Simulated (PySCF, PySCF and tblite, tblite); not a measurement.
# C2H8BNO: a path driven as rotation about a bond, and NMR exchange, part 2 of 2

PySCF and tblite. Atoms count from 0. Earlier steps stand in the parts before.

### 8 Shieldings, saddle of leg 1: PBE0/pcSseg-1

Job settings and geometry (Å):

```
{"job": {"kind": "nmr", "xc": "PBE0", "basis": "pcSseg-1", "pop": false}, "charge": 0, "multiplicity": 1}
C     -2.120437     0.383963     0.653150
N     -0.803105     0.512701     0.089425
B     -0.093981    -0.462238    -0.618967
O      1.158670    -0.182151    -1.124779
C      2.321452    -0.268841    -0.362696
H     -2.504161    -0.625710     0.451290
H     -2.122938     0.530605     1.747113
H     -2.832563     1.106437     0.218242
H     -0.371281     1.423968     0.206114
H     -0.615587    -1.547961    -0.796625
H      3.169186     0.104242    -0.957677
H      2.548578    -1.311058    -0.067831
H      2.266167     0.336044     0.563241
```

Log:

```text
coarse grid: 10368 points
cycle   1  E = -235.4943795045  dE =  4.300e-01  |g| = 6.199e-01  |ddm| = 2.880e+00
cycle   2  E = -235.4168895192  dE =  7.749e-02  |g| = 9.076e-01  |ddm| = 1.401e+00
cycle   3  E = -235.5678739664  dE = -1.510e-01  |g| = 8.190e-02  |ddm| = 9.428e-01
cycle   4  E = -235.5688963532  dE = -1.022e-03  |g| = 3.825e-02  |ddm| = 7.021e-02
cycle   5  E = -235.5691810819  dE = -2.847e-04  |g| = 1.205e-02  |ddm| = 2.945e-02
cycle   6  E = -235.5692124219  dE = -3.134e-05  |g| = 2.090e-03  |ddm| = 8.871e-03
cycle   7  E = -235.5692133829  dE = -9.610e-07  |g| = 3.451e-04  |ddm| = 1.745e-03
final grid: 98800 points
cycle   8  E = -235.6047724838  dE = -2.292e-05  |g| = 9.564e-03  |ddm| = 1.736e-02
cycle   9  E = -235.6047549463  dE =  1.754e-05  |g| = 1.362e-02  |ddm| = 1.313e-02
cycle  10  E = -235.6047908244  dE = -3.588e-05  |g| = 1.436e-03  |ddm| = 8.482e-03
cycle  11  E = -235.6047912898  dE = -4.654e-07  |g| = 1.467e-04  |ddm| = 1.270e-03
cycle  12  E = -235.6047912940  dE = -4.177e-09  |g| = 5.691e-05  |ddm| = 1.442e-04
cycle  13  E = -235.6047912948  dE = -7.727e-10  |g| = 1.327e-05  |ddm| = 5.977e-05
converged SCF energy = -235.6047912948

GIAO shielding tensors (ppm)
atom      isotropic    diamagn.    paramagn.     s11        s22        s33       span
  0 C      153.176     241.480     -88.304    130.950    143.729    184.850     53.900
  1 N      155.736     324.730    -168.993     48.266    202.702    216.241    167.975
  2 B       69.906     198.082    -128.176     42.520     77.206     89.993     47.473
  3 O      288.898     396.553    -107.655    230.758    253.680    382.257    151.498
  4 C      130.989     242.509    -111.520    100.578    110.995    181.393     80.815
  5 H       28.277      28.467      -0.190     24.901     27.350     32.579      7.678
  6 H       28.653      27.753       0.900     23.848     26.894     35.215     11.367
  7 H       28.593      26.845       1.747     23.831     26.667     35.280     11.449
  8 H       28.194      34.575      -6.380     22.114     28.638     33.831     11.717
  9 H       26.841      31.550      -4.709     24.507     27.405     28.611      4.104
 10 H       27.476      27.512      -0.037     23.968     25.306     33.153      9.184
 11 H       27.662      28.352      -0.690     23.814     25.383     33.788      9.974
 12 H       27.988      30.209      -2.221     23.782     26.638     33.545      9.763
```

It took 7 s on 1 thread of AMD EPYC 7B13, shared host; peak memory 0.6 GiB.

Key values: HOMO -7.28 eV, LUMO 0.89 eV; dipole 2.24 D.

### 9 Shieldings, end: PBE0/pcSseg-1

Job settings and geometry (Å):

```
{"job": {"kind": "nmr", "xc": "PBE0", "basis": "pcSseg-1", "pop": false}, "charge": 0, "multiplicity": 1}
C     -2.346568     0.310316     0.251793
N     -0.943690     0.607739     0.332484
B      0.102308    -0.126101    -0.242558
O      1.384497     0.303951    -0.065265
C      2.480260    -0.372553    -0.605234
H     -2.493047    -0.603839    -0.340645
H     -2.799319     0.136952     1.244367
H     -2.921950     1.116578    -0.237309
H     -0.703607     1.438160     0.862898
H     -0.142520    -1.127894    -0.886711
H      2.175928    -1.267318    -1.174961
H      3.163716    -0.690151     0.199550
H      3.041649     0.293811    -1.280746
```

Log:

```text
coarse grid: 10368 points
cycle   1  E = -235.5123472550  dE =  4.321e-01  |g| = 5.976e-01  |ddm| = 2.879e+00
cycle   2  E = -235.4373361714  dE =  7.501e-02  |g| = 8.848e-01  |ddm| = 1.190e+00
cycle   3  E = -235.5811047866  dE = -1.438e-01  |g| = 8.944e-02  |ddm| = 7.791e-01
cycle   4  E = -235.5823949485  dE = -1.290e-03  |g| = 3.937e-02  |ddm| = 7.521e-02
cycle   5  E = -235.5826961014  dE = -3.012e-04  |g| = 1.176e-02  |ddm| = 2.958e-02
cycle   6  E = -235.5827257903  dE = -2.969e-05  |g| = 1.912e-03  |ddm| = 8.520e-03
cycle   7  E = -235.5827265801  dE = -7.897e-07  |g| = 3.467e-04  |ddm| = 1.543e-03
final grid: 98800 points
cycle   8  E = -235.6185905646  dE = -2.136e-05  |g| = 1.015e-02  |ddm| = 1.710e-02
cycle   9  E = -235.6185688559  dE =  2.171e-05  |g| = 1.491e-02  |ddm| = 1.396e-02
cycle  10  E = -235.6186110818  dE = -4.223e-05  |g| = 1.549e-03  |ddm| = 8.816e-03
cycle  11  E = -235.6186116176  dE = -5.358e-07  |g| = 1.470e-04  |ddm| = 1.279e-03
cycle  12  E = -235.6186116218  dE = -4.267e-09  |g| = 5.744e-05  |ddm| = 1.449e-04
cycle  13  E = -235.6186116226  dE = -7.878e-10  |g| = 1.035e-05  |ddm| = 5.180e-05
converged SCF energy = -235.6186116226

GIAO shielding tensors (ppm)
atom      isotropic    diamagn.    paramagn.     s11        s22        s33       span
  0 C      152.522     241.478     -88.955    130.297    142.182    185.088     54.790
  1 N      178.649     323.725    -145.076     93.102    206.188    236.657    143.554
  2 B       72.719     198.979    -126.260     49.592     82.831     85.735     36.143
  3 O      236.439     397.829    -161.390     78.060    289.918    341.339    263.279
  4 C      126.157     241.437    -115.281     94.807    101.113    182.551     87.744
  5 H       28.469      28.810      -0.341     25.041     27.498     32.869      7.828
  6 H       28.596      27.294       1.302     23.708     26.714     35.368     11.660
  7 H       28.595      27.024       1.571     23.704     26.713     35.369     11.664
  8 H       28.778      34.065      -5.287     21.781     29.083     35.470     13.689
  9 H       27.171      32.811      -5.640     25.672     27.351     28.491      2.818
 10 H       27.656      28.580      -0.924     24.721     26.095     32.151      7.430
 11 H       27.565      27.659      -0.094     23.717     25.408     33.568      9.851
 12 H       27.565      27.437       0.129     23.720     25.409     33.567      9.848
```

Wall time 6.8 s (1 thread of AMD EPYC 7B13, shared host); peak memory 0.6 GiB.

This run: HOMO -6.88 eV, LUMO 1.54 eV; dipole 0.39 D.

### 10 The path in numbers

Job settings and geometry (Å):

```
{"job": {"smiles": "CNBOC", "charge": 0, "mult": 1, "motion": "rotation", "what": "boronate", "atoms": [2, 3], "drives": [{"terms": [["t", [1, 2, 3, 4], 0.5], ["t", [9, 2, 3, 4], 0.5]], "by": 180, "n": 12}], "study": "path", "level": {"kind": "nmr", "xc": "PBE0", "basis": "pcSseg-1"}, "fields": [60, 600, 800], "first": 5, "seed": 516, "refine": {"xc": "PBE0", "basis": "def2-SVP"}, "kind": "path"}, "charge": 0, "multiplicity": 1}
C     -2.022281     0.378277     0.479884
N     -0.637609     0.184641     0.123810
B     -0.131994    -0.653944    -0.875104
O      1.188053    -0.787331    -1.156880
C      2.198400    -0.094705    -0.472913
H     -2.642456    -0.243515    -0.161173
H     -2.204504     0.097618     1.522257
H     -2.320828     1.423346     0.348782
H     -0.014943     0.740996     0.690702
H     -0.855769    -1.298118    -1.531808
H      3.155021    -0.393668    -0.905553
H      2.200304    -0.342510     0.594266
H      2.084218     0.989400    -0.582780
```

Log:

```text
stationary points (kcal/mol above the start)
  n  kind          group   xTB      DFT    lowest mode
  0  minimum      Cs       0.00     0.00     121.6
  1  saddle       C1      10.24     7.58    -239.7
  2  minimum      Cs       0.51    -0.97      69.0

GFN2-xTB energies: T/K, barrier G, reaction G (kcal/mol), k forward, k back (1/s)
 150.00     9.43     0.15      0.116      0.188
 200.00     9.46     0.11        385        513
 250.00     9.51     0.09    5.1e+04   6.06e+04
 298.15     9.57     0.06   1.21e+06   1.34e+06
 350.00     9.64     0.04   1.39e+07   1.47e+07
 400.00     9.73     0.02   8.04e+07   8.27e+07
 500.00     9.94     0.00   9.45e+08   9.45e+08

PBE0-D3(BJ)/def2-SVP energies: T/K, barrier G, reaction G (kcal/mol), k forward, k back (1/s)
 150.00     6.19    -1.69    5.9e+03       20.2
 200.00     6.23    -1.72   1.31e+06   1.71e+04
 250.00     6.27    -1.75   3.41e+07      1e+06
 298.15     6.33    -1.78   2.82e+08   1.41e+07
 350.00     6.41    -1.80   1.44e+09   1.09e+08
 400.00     6.50    -1.82   4.68e+09   4.77e+08
 500.00     6.71    -1.84   2.44e+10   3.84e+09

PBE0/pcSseg-1 + D3(BJ) energies: T/K, barrier G, reaction G (kcal/mol), k forward, k back (1/s)
 150.00     6.76    -1.33        886       10.2
 200.00     6.79    -1.36   3.15e+05   1.02e+04
 250.00     6.84    -1.39   1.09e+07   6.64e+05
 298.15     6.90    -1.42   1.09e+08   9.98e+06
 350.00     6.98    -1.44   6.41e+08   8.12e+07
 400.00     7.07    -1.45    2.3e+09   3.69e+08
 500.00     7.27    -1.48   1.38e+10   3.13e+09
```

Barriers by level (kcal/mol; entropies in cal/(mol K)). Zero-point and thermal terms come from xTB in every row. ΔG‡ leaves symmetry out; the rate counts equivalent paths (a factor of 2); effective ΔG‡, where given, is the barrier that would give that rate by Eyring's equation alone:

| level | ΔE‡ | with zero-point | ΔH‡ | ΔS‡ | ΔG‡ (298 K) | ΔE of reaction | k at 298 K (1/s) | effective ΔG‡ |
| --- | --- | --- | --- | --- | --- | --- | --- | --- |
| GFN2-xTB | 10.24 | 9.40 | 9.17 | -1.3 | 9.57 | 0.51 | 1.2e+06 | 9.16 |
| PBE0-D3(BJ)/def2-SVP | 7.01 | 6.17 | 5.94 | -1.3 | 6.33 | -1.33 | 2.8e+08 | 5.92 |
| PBE0/pcSseg-1 + D3(BJ) | 7.58 | 6.74 | 6.50 | -1.3 | 6.90 | -0.97 | 1.1e+08 | 6.49 |

Sites that the driver pairs across this motion, and where their lines would merge (no couplings; faster rotations, inversion at nitrogen or exchange between molecules can average them sooner):

| nucleus | sites: shielding (ppm) | proton frequency (MHz) | spread (Hz) | coalescence (K) | lines at 298 K |
| --- | --- | --- | --- | --- | --- |
| $^{13}$C | C4: 134.1; C4 (end): 126.2 | 800 | 1592 | not given | – |
| $^{17}$O | O3: 245.1; O3 (end): 236.4 | 800 | 935 | not given | – |
| $^{11}$B | B2: 73.9; B2 (end): 72.7 | 800 | 299 | not given | – |
| $^{1}$H | H10, H11, H12: 27.86; H10, H11, H12 (end): 27.59 | 800 | 209 | not given | – |
| $^{13}$C | C0: 151.9; C0 (end): 152.5 | 800 | 134 | not given | – |
| $^{1}$H | H8: 28.92; H8 (end): 28.78 | 800 | 111 | not given | – |
| $^{1}$H | H9: 27.09; H9 (end): 27.17 | 800 | 64 | not given | – |
| $^{1}$H | H5, H6, H7: 28.48; H5, H6, H7 (end): 28.55 | 800 | 60 | not given | – |

A dash: the driver gave no coalescence for this row (it judged the minor form too scarce).

Rows that set an atom against itself at the end compare its shielding in the two forms.

Lines of quadrupolar nuclei are broad, so their coalescence could hardly be seen.

### 11 Nudged elastic band

Job settings and geometry (Å):

```
{"job": {"start": "idpp", "steps": 3, "xc": "GFN2-xTB", "basis": "xTB", "kind": "neb"}, "charge": 0, "multiplicity": 1}
C     -2.022281     0.378277     0.479884
N     -0.637609     0.184641     0.123810
B     -0.131994    -0.653944    -0.875104
O      1.188053    -0.787331    -1.156880
C      2.198400    -0.094705    -0.472913
H     -2.642456    -0.243515    -0.161173
H     -2.204504     0.097618     1.522257
H     -2.320828     1.423346     0.348782
H     -0.014943     0.740996     0.690702
H     -0.855769    -1.298118    -1.531808
H      3.155021    -0.393668    -0.905553
H      2.200304    -0.342510     0.594266
H      2.084218     0.989400    -0.582780
```

Log:

```text
image   E - E0 / eV
  0       0.0000
  1       0.1843
  2       0.6273
  3       1.1200
  4       0.7086
  5       0.2503
  6       0.0220
```

This input is unsound on purpose: too few band steps.

The run did not converge, so its numbers are no properties of the molecule.

### 12 Summary of results

What follows sums up all 2 parts.

```
                               quantity                             value
       barrier (PBE0/pcSseg-1 + D3(BJ))  ΔE‡ 7.6, ΔG‡(298 K) 6.9 kcal/mol
                     barrier (GFN2-xTB)                 ΔE‡ 10.2 kcal/mol
                          rate at 298 K                       1.1e+08 s⁻¹
                        end of the path      -1.0 kcal/mol from the start
stages that failed or stayed incomplete                                 1
```

What this shows: The barrier is 7.6 kcal/mol at the DFT level (xTB: 10.2); with thermal terms and the count of paths the DFT value gives a rate of 1.1e+08 s⁻¹ at 298 K. An error of 1.4 kcal/mol changes that rate tenfold.
